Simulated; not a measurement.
# CH5GaO (SMILES C[O][GaH2]): MP2/cc-pVDZ

Aim: the vertical ionisation energy of CH5GaO at MP2/cc-pVDZ, from 2 runs. 

The results are computed with an electronic-structure code.

56 further runs of the same task are left out: 56 set aside as unsound or not needed.

### Step 1. The structure to begin with

CH5GaO: 8 atoms, total charge 0, spin state singlet. As SMILES, `C[O][GaH2]`. Geometry: relaxed at PBE0-D4/def2-TZVP.

Bond lengths: C1–O2 1.402 Å, O2–Ga3 1.782 Å, C1–H4 1.096 Å, C1–H5 1.099 Å, C1–H6 1.096 Å, Ga3–H7 1.565 Å, Ga3–H8 1.555 Å. Angles: C1–O2–Ga3 123.8°, O2–C1–H4 110.0°, O2–C1–H5 113.2°, O2–C1–H6 110.0°, O2–Ga3–H7 115.8°, O2–Ga3–H8 113.9°, H4–C1–H5 107.8°, H4–C1–H6 107.8°, H5–C1–H6 107.8°, H7–Ga3–H8 130.3°.

### Step 2. The energy at MP2/cc-pVDZ

run.yaml reads:

```yaml
basis:
  gaussian: {orbitals: cc-pVDZ}
crystal:
  periodic: [false, false, false]
  atoms:
    - {symbol: C, position_ang: [-0.616800, 0.972600, -0.422900]}
    - {symbol: O, position_ang: [-0.705300, -0.273500, 0.213500]}
    - {symbol: Ga, position_ang: [0.703200, -1.302000, 0.579300]}
    - {symbol: H, position_ang: [-1.200200, 0.962000, -1.350600]}
    - {symbol: H, position_ang: [0.414200, 1.256200, -0.676600]}
    - {symbol: H, position_ang: [-1.030600, 1.754200, 0.224300]}
    - {symbol: H, position_ang: [2.093900, -0.732800, 0.142900]}
    - {symbol: H, position_ang: [0.341700, -2.636700, 1.290100]}
correlation: {method: mp2, frozen_orbitals: {C: 1, Ga: 9, H: 0, O: 1}}
accuracy: high
```

Launch:

```sh
$ dft run run.yaml --threads 1 --pin off --max-ram 3480MiB --events-out events.jsonl --progress --plain --runs-dir runs
```

Output:

```text
Warning: RAYON_NUM_THREADS=1 ignored (pool sized by the plan → 1); use --threads N
Functional definition: HF
  name "HF"
  exchange = exact_x
  correlation = 0
1865 factors; integrals over basis functions are off by at most 4.4e-9 eV
mean field evaluation 1: about -55477.5662 eV, gradient 3.2e1 eV
mean field evaluation 2: about -55477.6520 eV, gradient 3.3e1 eV
mean field evaluation 4: about -55480.0995 eV, gradient 2.9e0 eV
mean field evaluation 8: about -55480.1321 eV, gradient 1.3e-1 eV
mean field evaluation 16: about -55480.1322 eV, gradient 8.5e-9 eV
mean field -55480.13221133 eV, -2038.8572529820 hartree, gradient 8.5e-9 eV, S^2 0.000000; 0 other end points of the search recorded, 0 dependent functions left out
11 core orbitals not correlated: weight in the atoms' cores, before any rotation towards them, 1.000 or more for the frozen orbitals, at most 0.000 for the correlated occupied ones
reference -55480.13221133 eV, -2038.8572529820 hartree; 14, 14 occupied and 55, 55 virtual orbitals, 1865 factors
second order -11.47618779 eV of doubles, -0.00000000 eV of singles
Total energy: -55491.60839911 eV, -2039.2789951043 hartree
```

It took 3.6 s on 1 thread of Arm Neoverse V1, shared host; peak memory 0.22 GiB.

### Step 3. The doublet cation at the same level

Edit run.yaml of step 2 so:

```diff
@@ -1,3 +1 @@
-basis:
-  gaussian: {orbitals: cc-pVDZ}
 crystal:
@@ -13,3 +11,12 @@
     - {symbol: H, position_ang: [0.341700, -2.636700, 1.290100]}
-correlation: {method: mp2, frozen_orbitals: {C: 1, Ga: 9, H: 0, O: 1}}
+basis:
+  gaussian:
+    orbitals: cc-pVDZ
+total_charge: 1
+magnetization:
+  spin_polarized: true
+  initial_magnetization: 1
+correlation:
+  method: mp2
+  frozen_orbitals: {C: 1, Ga: 9, H: 0, O: 1}
 accuracy: high
```

Launch:

```sh
$ dft run run.yaml --threads 1 --pin off --max-ram 3480MiB --events-out events.jsonl --progress --plain --runs-dir runs
```

Output, cut to the lines that bear on the results:

```text
Warning: RAYON_NUM_THREADS=1 ignored (pool sized by the plan → 1); use --threads N
Functional definition: HF
  name "HF"
[...]
1862 factors; integrals over basis functions are off by at most 4.5e-9 eV
[...]
mean field -55471.33310319 eV, -2038.5338917223 hartree, gradient 1.4e-8 eV, S^2 0.760136; 5 other end points of the search recorded, 0 dependent functions left out
11 core orbitals not correlated: weight in the atoms' cores, before any rotation towards them, 1.000 or more for the frozen orbitals, at most 0.000 for the correlated occupied ones
reference -55471.33310319 eV, -2038.5338917223 hartree; 14, 13 occupied and 55, 56 virtual orbitals, 1862 factors
second order -9.93669137 eV of doubles, -0.00000000 eV of singles
Total energy: -55481.26979456 eV, -2038.8990583949 hartree
```

Run time: 35 s. Hardware: 1 thread of Arm Neoverse V1, shared host; peak memory 0.4 GiB.

### Step 4. Summary of results

At MP2/cc-pVDZ, 11 core orbitals frozen:

| quantity | value |
| --- | --- |
| singlet CH5GaO: total energy | -2039.27900 Eh |
| singlet CH5GaO: correlation energy (11 core orbitals frozen) | -421.7 mEh |
| doublet cation: total energy | -2038.89906 Eh |
| doublet cation: correlation energy (11 core orbitals frozen) | -365.2 mEh |
| doublet cation: ⟨S²⟩ of the reference determinant | 0.760 |
| vertical ionisation energy (to the doublet cation) | 10.339 eV |

Removing an electron at fixed nuclei costs 10.34 eV (238 kcal/mol).
